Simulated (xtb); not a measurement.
# doublet C3H8BF+ at 3 levels

Aim: a comparison of 3 runs (GFN2-xTB, GFN0-xTB, GFN1-xTB) of doublet C3H8BF+. 

Program for the calculation: xtb 6.7.1.

10 further runs of the same task are left out: 10 set aside as unsound or not needed.

## 1. The molecule

C3H8BF+: 13 atoms, total charge +1, spin state doublet. As SMILES of the parent species, `BCCCF`. The coordinates come from a GFN2-xTB relaxation. This is one conformer, not always the lowest. That shape belongs to the parent species and isn't relaxed for this state.

Bond lengths: B1–C2 1.566 Å, C2–C3 1.531 Å, C3–C4 1.522 Å, C4–F5 1.377 Å, B1–H6 1.169 Å, B1–H7 1.169 Å, C2–H8 1.095 Å, C2–H9 1.096 Å, C3–H10 1.091 Å, C3–H11 1.091 Å, C4–H12 1.096 Å, C4–H13 1.095 Å. Some angles: B1–C2–C3 116.9°, C2–C3–C4 112.1°, C3–C4–F5 110.5°, B1–C2–H8 110.0°, B1–C2–H9 107.8°, C3–C2–H8 109.0°, C3–C2–H9 108.1°, C2–B1–H6 121.3°, C2–B1–H7 118.9°, C2–C3–H10 109.6°.

## 2. Energy and gradient at GFN2-xTB (run 1)

The input, start.xyz:

```xyz
13

B     -0.56543000     1.85976000     0.96138000
C     -0.63181000     0.53602000     0.12686000
C      0.62130000    -0.34387000     0.12126000
C      0.46747000    -1.55351000    -0.79024000
F      0.34644000    -1.15540000    -2.10288000
H      0.41845000     2.19042000     1.49972000
H     -1.52251000     2.52673000     1.03931000
H     -1.48904000    -0.06590000     0.44730000
H     -0.86319000     0.80562000    -0.91015000
H      1.47818000     0.24028000    -0.21861000
H      0.83373000    -0.70590000     1.12830000
H     -0.43740000    -2.12522000    -0.55633000
H      1.34383000    -2.20901000    -0.74592000
```

Run with:

```bash
$ xtb start.xyz --grad --chrg 1 -u 1 > run.log
```

Log:

```text
* xtb version 6.7.1
[...]
          :  # basis functions                  28          :
[...]
          :  # electrons                        29          :
[...]
          :  Hamiltonian                  GFN2-xTB          :
[...]
          :  net charge                          1          :
          :  unpaired electrons                  1          :
[...]
   *** convergence criteria satisfied after 18 iterations ***
[...]
         ::                     SUMMARY                     ::
         :::::::::::::::::::::::::::::::::::::::::::::::::::::
         :: total energy             -15.925823127462 Eh    ::
         :: gradient norm              0.033296141653 Eh/a0 ::
         :: HOMO-LUMO gap              4.011296348184 eV    ::
         ::.................................................::
         :: SCC energy               -16.095384764631 Eh    ::
         :: -> isotropic ES            0.115248769928 Eh    ::
         :: -> anisotropic ES         -0.009895556325 Eh    ::
         :: -> anisotropic XC          0.002967618719 Eh    ::
         :: -> dispersion             -0.004556442946 Eh    ::
         :: repulsion energy           0.169561637169 Eh    ::
         :: add. restraining           0.000000000000 Eh    ::
         :: total charge               1.000000000033 e     ::
         :::::::::::::::::::::::::::::::::::::::::::::::::::::
[...]
        15        1.2452           -0.6311355             -17.1741 (HOMO)
        16                         -0.4837231             -13.1628 (LUMO)
[...]
     #   Z          covCN         q      C6AA      α(0)
     1   5 B        2.780     0.248    17.624     7.019
     2   6 C        3.725    -0.122    22.948     6.840
     3   6 C        3.800    -0.064    21.737     6.638
     4   6 C        3.608     0.096    19.493     6.378
     5   9 F        0.784    -0.145    10.687     3.862
     6   1 H        0.939     0.071     2.070     2.249
     7   1 H        0.939     0.098     1.801     2.098
     8   1 H        0.924     0.141     1.452     1.885
     9   1 H        0.924     0.149     1.397     1.849
    10   1 H        0.924     0.128     1.553     1.949
    11   1 H        0.924     0.106     1.735     2.060
    12   1 H        0.924     0.132     1.521     1.929
    13   1 H        0.924     0.163     1.307     1.788
[...]
     #   Z sym  total        # sym  WBO       # sym  WBO       # sym  WBO
 ---------------------------------------------------------------------------
     1   5 B    2.993 --     2 C    1.077     6 H    0.867     7 H    0.815
     2   6 C    3.843 --     1 B    1.077     3 C    0.928     9 H    0.885
                             8 H    0.885
     3   6 C    3.899 --     4 C    0.989    11 H    0.959    10 H    0.929
                             2 C    0.928
     4   6 C    3.817 --     3 C    0.989     5 F    0.967    12 H    0.921
                            13 H    0.873
     5   9 F    1.118 --     4 C    0.967
     6   1 H    0.928 --     1 B    0.867
     7   1 H    0.905 --     1 B    0.815
     8   1 H    0.958 --     2 C    0.885
     9   1 H    0.962 --     2 C    0.885
    10   1 H    0.966 --     3 C    0.929
[...]
molecular dipole:
                 x           y           z       tot (Debye)
 q only:       -0.244       0.506       0.903
   full:       -0.263       0.342       0.877       2.485
molecular quadrupole (traceless):
[...]
          | TOTAL ENERGY              -15.925823127462 Eh   |
          | GRADIENT NORM               0.033296141653 Eh/α |
          | HOMO-LUMO GAP               4.011296348184 eV   |
           -------------------------------------------------
[...]
```

Standard error:

```text
normal termination of xtb
```

Wall time 0.092 s (1 thread of Intel Xeon Platinum 8259CL at 2.50GHz (Skylake/Cascade Lake), shared host).

## 3. Energy and forces at GFN0-xTB (run 2)

The input, geom.xyz:

```xyz
13
start
B     -0.565430     1.859760     0.961380
C     -0.631810     0.536020     0.126860
C      0.621300    -0.343870     0.121260
C      0.467470    -1.553510    -0.790240
F      0.346440    -1.155400    -2.102880
H      0.418450     2.190420     1.499720
H     -1.522510     2.526730     1.039310
H     -1.489040    -0.065900     0.447300
H     -0.863190     0.805620    -0.910150
H      1.478180     0.240280    -0.218610
H      0.833730    -0.705900     1.128300
H     -0.437400    -2.125220    -0.556330
H      1.343830    -2.209010    -0.745920
```

Run with:

```bash
$ xtb geom.xyz --json --gfn0 -c 1 -u 1 --grad | tee out.txt
```

Log, shortened:

```text
* xtb version 6.7.1
[...]
[WARNING] Please study the warnings concerning your input carefully
-1- prog_main_parseArguments: The use of '--gfn0' is discouraged, please use '--gfn 0' next time
########################################################################
[...]
          :  # basis functions                  36          :
[...]
          :  # electrons                        29          :
[...]
 Zeroth order Hamiltonian       ...        0 min,  0.001 sec ( 10.011%)
[...]
         ::                     SUMMARY                     ::
         :::::::::::::::::::::::::::::::::::::::::::::::::::::
         :: total energy             -14.219503346907 Eh    ::
         :: gradient norm              0.055978112597 Eh/a0 ::
         :: HOMO-LUMO gap              4.840310629351 eV    ::
         ::.................................................::
         :: H0 energy                -15.714849670006 Eh    ::
         :: repulsion energy           0.191314982465 Eh    ::
         :: electrostat energy         1.331832265040 Eh    ::
         :: -> Gsolv                   0.000000000000 Eh    ::
         ::    -> Gsasa                0.000000000000 Eh    ::
         ::    -> Gshift               0.000000000000 Eh    ::
         :: dispersion energy         -0.002388764998 Eh    ::
         :: short-range corr.         -0.025412159407 Eh    ::
         :: add. restraining           0.000000000000 Eh    ::
         :: total charge               1.000000000000 e     ::
         :::::::::::::::::::::::::::::::::::::::::::::::::::::
[...]
        15        1.2482           -0.4307569             -11.7215 (HOMO)
        16                         -0.2528788              -6.8812 (LUMO)
[...]
          | TOTAL ENERGY              -14.219503346907 Eh   |
          | GRADIENT NORM               0.055978112597 Eh/α |
          | HOMO-LUMO GAP               4.840310629351 eV   |
           -------------------------------------------------
[...]
```

Standard error:

```text
normal termination of xtb
```

Run time: 0.092 s. Hardware: 1 thread of Intel Xeon Platinum 8259CL at 2.50GHz (Skylake/Cascade Lake), shared host.

## 4. Energy and gradient at GFN1-xTB (run 3)

The input, coord:

```
$coord
     -1.068507842647      3.514437057534      1.816744901693  b
     -1.193947862800      1.012930997322      0.239730656170  c
      1.174086841230     -0.649820122475      0.229148189872  c
      0.883390271479     -2.935708431867     -1.493337172724  c
      0.654676718615     -2.183389564393     -3.973867272953  f
      0.790755896850      4.139293897903      2.834060063624  h
     -2.877126922004      4.774827690876      1.964011258585  h
     -2.813877788613     -0.124532951613      0.845274495545  h
     -1.631192693516      1.522401160521     -1.719934232328  h
      2.793355362899      0.454063393225     -0.413113028104  h
      1.575521361884     -1.333957671373      2.132177986415  h
     -0.826566206911     -4.016083754577     -1.051311334913  h
      2.539470658056     -4.174423906560     -1.409584510881  h
$end
```

Run with:

```bash
$ xtb --grad --gfn 1 --json --chrg 1 -u 1 -- coord > xtb.out
```

Log:

```text
* xtb version 6.7.1
[...]
          :  # basis functions                  36          :
[...]
          :  # electrons                        29          :
[...]
          :  Hamiltonian                  GFN1-xTB          :
[...]
          :  net charge                          1          :
          :  unpaired electrons                  1          :
[...]
   *** convergence criteria satisfied after 15 iterations ***
[...]
         ::                     SUMMARY                     ::
         :::::::::::::::::::::::::::::::::::::::::::::::::::::
         :: total energy             -16.603180718155 Eh    ::
         :: gradient norm              0.050517845936 Eh/a0 ::
         :: HOMO-LUMO gap              4.485777889577 eV    ::
         ::.................................................::
         :: SCC energy               -16.771020397168 Eh    ::
         :: -> electrostatic           0.127172695644 Eh    ::
         :: repulsion energy           0.171493241843 Eh    ::
         :: dispersion energy         -0.003653562829 Eh    ::
         :: halogen bond corr.         0.000000000000 Eh    ::
         :: add. restraining           0.000000000000 Eh    ::
         :: total charge               1.000000000000 e     ::
         :::::::::::::::::::::::::::::::::::::::::::::::::::::
[...]
        15        1.2324           -0.6747077             -18.3597 (HOMO)
        16                         -0.5098584             -13.8740 (LUMO)
[...]
     #   Z sym  total        # sym  WBO       # sym  WBO       # sym  WBO
 ---------------------------------------------------------------------------
     1   5 b    2.872 --     2 c    1.008     6 h    0.872     7 h    0.791
     2   6 c    3.850 --     1 b    1.008     3 c    0.924     8 h    0.921
                             9 h    0.913
     3   6 c    3.887 --    11 h    0.966    10 h    0.959     4 c    0.941
                             2 c    0.924
     4   6 c    3.789 --    12 h    0.951     5 f    0.943     3 c    0.941
                            13 h    0.881
     5   9 f    1.109 --     4 c    0.943
     6   1 h    0.916 --     1 b    0.872
     7   1 h    0.890 --     1 b    0.791
     8   1 h    0.974 --     2 c    0.921
     9   1 h    0.978 --     2 c    0.913
    10   1 h    0.984 --     3 c    0.959
[...]
          | TOTAL ENERGY              -16.603180718155 Eh   |
          | GRADIENT NORM               0.050517845936 Eh/α |
          | HOMO-LUMO GAP               4.485777889577 eV   |
           -------------------------------------------------
[...]
```

Standard error:

```text
normal termination of xtb
```

It took 0.11 s on 1 thread of Intel Xeon Platinum 8259CL at 2.50GHz (Skylake/Cascade Lake), shared host.

## 5. The series

```tsv
run	level	energy (Eh)	HOMO energy (eV)	LUMO energy (eV)	dispersion energy (kJ/mol)	wall time
1	GFN2-xTB	-15.925823	-17.17	-13.16	-11.96	0.092 s
2	GFN0-xTB	-14.219503	-11.72	-6.88	-6.27	0.092 s
3	GFN1-xTB	-16.603181	-18.36	-13.87	-9.59	0.11 s
```

## 6. What came out

| quantity | value |
| --- | --- |
| run 3: total energy | -16.60318 Eh |
| run 3: HOMO energy (partly filled) | -18.36 eV |
| run 3: LUMO energy | -13.87 eV |
| run 3: dispersion energy | -9.59 kJ/mol |
| run 3: largest force on an atom | 1.387 eV/Å |

**Reading.** Force-field and semi-empirical energies have zeros of their own, so their totals don't compare. All runs together took 0.29 s, the longest 0.11 s.
